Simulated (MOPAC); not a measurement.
**PM7- run of CH6ClNOSi (SMILES CO[SiH](N)Cl)**

Aim: the vertical ionisation energy of CH6ClNOSi at PM7-, from 2 runs. 

The results are computed with MOPAC 23.2.5.

2 further runs of the same task are left out: 2 set aside as unsound or not needed.

## Step 1: The structure to begin with

CH6ClNOSi: 11 atoms, total charge 0, spin state singlet. As SMILES, `CO[SiH](N)Cl`. The shape was relaxed beforehand at PM7-. This is one conformer, not always the lowest.

Bond lengths: C1–O2 1.396 Å, O2–Si3 1.575 Å, Si3–N4 1.746 Å, Si3–Cl5 2.038 Å, C1–H6 1.101 Å, C1–H7 1.100 Å, C1–H8 1.104 Å, Si3–H9 1.461 Å, N4–H10 1.009 Å, N4–H11 1.014 Å. Some angles: C1–O2–Si3 140.9°, O2–Si3–N4 108.9°, O2–Si3–Cl5 107.8°, N4–Si3–Cl5 108.2°, O2–C1–H6 110.8°, O2–C1–H7 110.4°, O2–C1–H8 104.4°, O2–Si3–H9 113.1°, N4–Si3–H9 108.8°, Cl5–Si3–H9 109.8°.

## Step 2: Vibrational wavenumbers at PM7-

input.mop reads:

```
THERMO FORCE PM7- AUX(PRECISION=6) T=10M THREADS=1
CH6ClNOSi charge 0

C     -1.216008 +1     1.492926 +1    -0.291676 +1
O     -0.511681 +1     0.289449 +1    -0.349307 +1
Si     0.479610 +1    -0.589671 +1     0.502670 +1
N      1.194486 +1    -1.800039 +1    -0.532543 +1
Cl     1.967975 +1     0.626706 +1     1.181190 +1
H     -0.530237 +1     2.340139 +1    -0.135508 +1
H     -1.978845 +1     1.453193 +1     0.500411 +1
H     -1.699578 +1     1.575051 +1    -1.280795 +1
H     -0.167923 +1    -1.256614 +1     1.629730 +1
H      0.785938 +1    -2.716220 +1    -0.643504 +1
H      1.648046 +1    -1.503973 +1    -1.390326 +1
```

On the command line:

```console
$ mopac input.mop
```

input.out:

```text
MOPAC v23.2.5
PM7- CALCULATION RESULTS
[...]
           Empirical Formula: C H6 N O Si Cl  =    11 atoms
      MOLECULAR POINT GROUP   :   C1
[...]
 DIPOLE           X         Y         Z       TOTAL
 POINT-CHG.    -0.757    -0.866     2.197     2.480
 HYBRID         0.046    -1.327    -0.746     1.523
 SUM           -0.710    -2.193     1.451     2.724
          GRADIENT NORM =   0.04841
[...]
          ZERO POINT ENERGY      44.645 KCAL/MOL
[...]
 FREQUENCY            54.83         C  1 -- H  7         +25.8% (982.5%)     22.1%
[...]
 FREQUENCY            81.39         C  1 -- H  8         +22.6% (646.8%)     66.3%
[...]
 FREQUENCY          2641.85         C  1 -- H  7         +49.2% ( 72.6%)     97.9%
[...]
 FREQUENCY          2731.35         C  1 -- H  8         +37.1% ( 58.5%)     96.6%
[...]
 FREQUENCY          2741.40         N  4 -- H 11         +64.2% ( 81.9%)     98.9%
[...]
 FREQUENCY          2787.56         N  4 -- H 10         +65.5% ( 79.6%)     98.9%
[...]
   TEMP. (K)   PARTITION FUNCTION   H.O.F.    ENTHALPY  HEAT CAPACITY ENTROPY
                                   KCAL/MOL   CAL/MOLE    CAL/K/MOL  CAL/K/MOL
 298.00  VIB.     0.1962D+03                  3258.3902    19.7267    21.4252
         ROT.     0.2217D+06                   888.2803     2.9808    27.4413
         INT.     0.4350D+08                  4146.6705    22.7075    48.8665
         TRA.     0.1140D+28                  1480.4672     4.9680    40.0430
         TOT.                     -122.179    5627.1377    27.6755    88.9095
 200.00  VIB.     0.3011D+02                  1578.1993    14.5136    14.6573
         ROT.     0.1219D+06                   596.1613     2.9808    26.2526
[...]
           FORCE CONSTANT IN CARTESIAN COORDINATES (Millidynes/A)
    ATOM   CHEMICAL       X               Y               Z
   NUMBER   SYMBOL  FORCE CONSTANT  FORCE CONSTANT  FORCE CONSTANT
      1       C        7.154373        6.054667        6.089914
      2       O        8.761136        1.891757        0.698799
      3      Si        6.605255        5.114916        4.999430
      4       N        4.657673        3.950854        5.557933
      5      Cl        0.286287        1.544802        1.614023
      6       H        1.273114        1.418299        2.665185
      7       H        1.253472        1.081285        3.024273
      8       H        1.064578        3.717838        0.580653
      9       H        0.383935        0.875594        2.459866
     10       H        1.802456        1.035385        2.468091
[...]
 * JOB ENDED NORMALLY *
[...]
```

Run time: 0.59 s. Hardware: 1 thread of AMD EPYC 7R43 (Zen 3), shared host.

## Step 3: The doublet cation: the energy at PM7-

mol.mop reads:

```
pm7- disp charge=1 1scf uhf threads=1 aux(precision=6)
energy of CH6ClNOSi

C -1.216008 1 1.492926 1 -0.291676 1
O -0.511681 1 0.289449 1 -0.349307 1
Si 0.479610 1 -0.589671 1 0.502670 1
N 1.194486 1 -1.800039 1 -0.532543 1
Cl 1.967975 1 0.626706 1 1.181190 1
H -0.530237 1 2.340139 1 -0.135508 1
H -1.978845 1 1.453193 1 0.500411 1
H -1.699578 1 1.575051 1 -1.280795 1
H -0.167923 1 -1.256614 1 1.629730 1
H 0.785938 1 -2.716220 1 -0.643504 1
H 1.648046 1 -1.503973 1 -1.390326 1
```

On the command line:

```console
$ mopac mol.mop
```

mol.out (excerpt; [...] marks lines left out):

```text
MOPAC v23.2.5
PM7- CALCULATION RESULTS
[...]
           Empirical Formula: C H6 N O Si Cl  =    11 atoms
      MOLECULAR POINT GROUP   :   C1
[...]
     SCF FIELD WAS ACHIEVED
[...]
                              SUM =         96.95877 KCAL/MOL = FINAL HEAT OF FORMATION
          TOTAL ENERGY            =      -1047.15429 EV
          ELECTRONIC ENERGY       =      -3361.81369 EV
          CORE-CORE REPULSION     =       2314.65940 EV
          COSMO AREA              =        134.92 SQUARE ANGSTROMS
          COSMO VOLUME            =        125.08 CUBIC ANGSTROMS
          IONIZATION POTENTIAL    =         15.633185 EV
          ALPHA SOMO LUMO (EV)    =        -15.639 -5.673
          BETA  SOMO LUMO (EV)    =        -15.633 -8.933
          NO. OF ALPHA ELECTRONS  =         16
          NO. OF BETA  ELECTRONS  =         15
          MOLECULAR WEIGHT        =        111.6030         POINT GROUP:  C1
[...]
                             CARTESIAN COORDINATES
   1    C       -1.216008000     1.492926000    -0.291676000
[...]
              NET ATOMIC CHARGES AND DIPOLE CONTRIBUTIONS
  ATOM NO.   TYPE          CHARGE      No. of ELECS.   s-Pop       p-Pop       d-Pop
    1          C          -0.021444        4.0214     1.08801     2.93343
    2          O          -0.599408        6.5994     1.67974     4.91967
    3         Si           0.476740        3.5233     0.81662     2.39841     0.30823
    4          N          -0.052670        5.0527     1.53310     3.51957
    5         Cl          -0.023481        7.0235     1.98207     5.03713     0.00428
    6          H           0.145097        0.8549     0.85490
    7          H           0.148060        0.8519     0.85194
    8          H           0.162085        0.8379     0.83792
    9          H           0.146674        0.8533     0.85333
   10          H           0.311661        0.6883     0.68834
   11          H           0.306684        0.6933     0.69332
 DIPOLE           X         Y         Z       TOTAL
 POINT-CHG.    -0.679    -5.354    -2.051     5.773
 HYBRID         0.304    -0.425    -1.747     1.824
 SUM           -0.375    -5.779    -3.798     6.926
[...]
                    (S**2)  =    0.758853
[...]
 * JOB ENDED NORMALLY *
[...]
```

Run time: 0.06 s. Hardware: 1 thread of AMD EPYC 7R43 (Zen 3), shared host.

## Step 4: Results

Level: PM7-.

| quantity | value |
| --- | --- |
| run 2, PM7-: heat of formation | -122.2 kcal/mol |
| run 2, PM7-: lowest harmonic wavenumber | 55 cm⁻¹ |
| run 2, PM7-: highest harmonic wavenumber | 2788 cm⁻¹ |
| run 2, PM7-: zero-point energy | 186.8 kJ/mol |
| doublet cation: total energy | -38.48221 Eh |
| doublet cation: HOMO energy (over α and β) | -15.63 eV |
| doublet cation: LUMO energy (over α and β) | -8.93 eV |
| doublet cation: heat of formation | 97.0 kcal/mol |
| doublet cation: ⟨S²⟩ | 0.759 |
| vertical ionisation energy (to the doublet cation) | 9.503 eV |

In words: Removing an electron at fixed nuclei costs 9.50 eV (917 kJ/mol). All 27 modes (run 2, PM7-) are real, so the shape is a minimum at this level.
